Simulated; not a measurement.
**CH7AlSi (SMILES [CH3][AlH][SiH3]): wB97M-V/cc-pVDZ**

What is the electronic atomisation energy of CH7AlSi at wB97M-V/cc-pVDZ? 

The results are computed with an electronic-structure code.

68 further runs of the same task are left out: 68 set aside as unsound or not needed.

## (1) The system as given

CH7AlSi: 10 atoms, total charge 0, spin state singlet. As SMILES, `[CH3][AlH][SiH3]`. Geometry: relaxed at PBE0-D4/def2-TZVP.

Bond lengths: C1–Al2 1.953 Å, Al2–Si3 2.461 Å, C1–H4 1.096 Å, C1–H5 1.092 Å, C1–H6 1.096 Å, Al2–H7 1.593 Å, Si3–H8 1.494 Å, Si3–H9 1.494 Å, Si3–H10 1.490 Å. Some angles: C1–Al2–Si3 120.6°, C1–Al2–H7 118.9°, Si3–Al2–H7 120.4°, Al2–C1–H4 110.5°, Al2–C1–H5 113.7°, Al2–C1–H6 110.2°, Al2–Si3–H8 110.9°, Al2–Si3–H9 110.7°, Al2–Si3–H10 114.1°, H4–C1–H5 108.0°.

## (2) The energy at wB97M-V/cc-pVDZ

job.yaml

```yaml
crystal:
  periodic: [false, false, false]
  atoms:
    - {symbol: C, position_ang: [-1.428400, 0.967200, -0.792400]}
    - {symbol: Al, position_ang: [0.409100, 0.309500, -0.720900]}
    - {symbol: Si, position_ang: [1.161700, -1.107300, 1.145400]}
    - {symbol: H, position_ang: [-1.909200, 0.659300, -1.727500]}
    - {symbol: H, position_ang: [-2.050600, 0.624100, 0.036600]}
    - {symbol: H, position_ang: [-1.438000, 2.063000, -0.790400]}
    - {symbol: H, position_ang: [1.416900, 0.709200, -1.887700]}
    - {symbol: H, position_ang: [0.334900, -2.347600, 1.241000]}
    - {symbol: H, position_ang: [1.000200, -0.395000, 2.448500]}
    - {symbol: H, position_ang: [2.586600, -1.533600, 1.050400]}
basis:
  gaussian: {orbitals: cc-pVDZ}
hamiltonian: {xc: {name: wB97M-V}}
accuracy: high
output: {orbitals: {seedname: orbitals}}
```

Run with:

```sh
$ dft run job.yaml --threads 1 --pin off --max-ram 3480MiB --events-out events.jsonl --progress --plain --runs-dir runs
```

Log:

```text
Warning: RAYON_NUM_THREADS=1 ignored (pool sized by the plan → 1); use --threads N
Functional definition: wB97M-V
  name "wB97M-V"
  parameter omega = 0.3/bohr
  parameter cx = 0.15
  parameter cx01 = 1.007
  parameter cx10 = 0.259
  parameter css00 = 0.443
  parameter css04 = -1.437
  parameter css10 = -4.535
  parameter css20 = -3.390
  parameter css43 = 4.278
  parameter cos00 = 1.000
  parameter cos10 = 1.358
  parameter cos20 = 2.924
  parameter cos21 = -8.812
  parameter cos60 = -1.390
  parameter cos61 = 9.142
  parameter b = 6.0
  parameter c = 0.01
  gx(w, u) = 1 - cx + cx01*u + cx10*w
  gss(w, u) = css00 + css04*u^4 + css10*w + css20*w^2 + css43*w^4*u^3
  gos(w, u) = cos00 + cos10*w + (cos20 + cos21*u)*w^2 + (cos60 + cos61*u)*w^6
  exchange = spin_sum(e_x_unif_sr(omega)*gx(b97_w, b97_u_x)) + cx*exact_x_sr(omega) + exact_x_lr(omega)
  correlation = spin_sum(e_c_pw_mod_same_spin*gss(b97_w, b97_u_same))
      + integral(e_c_pw_mod_opposite_spin*gos(b97_w_opposite, b97_u_opposite)) + vv10(b, c)
2025 factors; integrals over basis functions are off by at most 3.9e-9 eV
443 factors; integrals over basis functions are off by at most 2.4e-9 eV
mean field evaluation 1: about -15619.8780 eV, gradient 3.3e1 eV
mean field evaluation 2: about -15621.0579 eV, gradient 2.5e1 eV
mean field evaluation 4: about -15622.7258 eV, gradient 3.2e-1 eV
mean field evaluation 8: about -15622.8033 eV, gradient 1.7e-2 eV
mean field evaluation 16: about -15622.8033 eV, gradient 2.2e-6 eV
mean field -15622.80332471 eV, -574.1274326667 hartree, gradient 5.2e-8 eV, S^2 0.000000; 0 other end points of the search recorded, 0 dependent functions left out
reference -15622.80333037 eV, -574.1274328747 hartree; 20, 20 occupied and 65, 65 virtual orbitals, 2025 factors
Total energy: -15622.80333037 eV, -574.1274328747 hartree
```

It took 86 s on 1 thread of Arm Neoverse V1, shared host; peak memory 0.59 GiB.

## (3) The Al atom, same level

job.yaml

```yaml
basis:
  gaussian: {orbitals: cc-pVDZ}
crystal:
  periodic: [false, false, false]
  atoms:
    - {symbol: Al, position_ang: [0.000000, 0.000000, 0.000000]}
magnetization: {spin_polarized: true, initial_magnetization: 1}
hamiltonian: {xc: {name: wB97M-V}}
accuracy: high
```

Run the same way, it converges to -242.34606 Eh (log not shown).

## (4) The C atom, same level

input.yaml

```yaml
crystal:
  periodic: [false, false, false]
  atoms:
    - {symbol: C, position_ang: [0.000000, 0.000000, 0.000000]}
basis:
  gaussian: {orbitals: cc-pVDZ}
magnetization: {spin_polarized: true, initial_magnetization: 2}
hamiltonian: {xc: {name: wB97M-V}}
accuracy: high
```

Run the same way, it converges to -37.83841 Eh (log not shown).

## (5) The H atom, same level

molecule.yaml

```yaml
crystal:
  periodic: [false, false, false]
  atoms:
    - {symbol: H, position_ang: [0.000000, 0.000000, 0.000000]}
basis:
  gaussian: {orbitals: cc-pVDZ}
hamiltonian: {xc: {name: wB97M-V}}
magnetization: {spin_polarized: true, initial_magnetization: 1}
accuracy: high
```

Run the same way, it converges to -0.49171 Eh (log not shown).

## (6) The Si atom at the same level

molecule.yaml

```yaml
crystal:
  periodic: [false, false, false]
  atoms:
    - {symbol: Si, position_ang: [0.000000, 0.000000, 0.000000]}
basis:
  gaussian: {orbitals: cc-pVDZ}
total_charge: 0
magnetization: {spin_polarized: true, initial_magnetization: 2}
hamiltonian: {xc: {name: wB97M-V}}
accuracy: high
```

Run the same way, it converges to -289.35038 Eh (log not shown).

## (7) Summary of results

At wB97M-V/cc-pVDZ:

| quantity | value |
| --- | --- |
| molecule: total energy | -574.12743 Eh |
| molecule: HOMO energy | -9.26 eV |
| molecule: LUMO energy | -0.03 eV |
| molecule: HOMO–LUMO gap | 9.23 eV |
| Al atom: total energy | -242.34606 Eh |
| Al atom: ⟨S²⟩ | 0.751 |
| C atom: total energy | -37.83841 Eh |
| C atom: ⟨S²⟩ | 2.001 |
| H atom: total energy | -0.49171 Eh |
| H atom: ⟨S²⟩ | 0.750 |
| Si atom: total energy | -289.35038 Eh |
| Si atom: ⟨S²⟩ | 2.001 |
| electronic atomisation energy | 31.310 eV |

In words: Taking the molecule apart into free atoms costs 31.31 eV (3021 kJ/mol), before zero-point energy and without spin-orbit coupling.
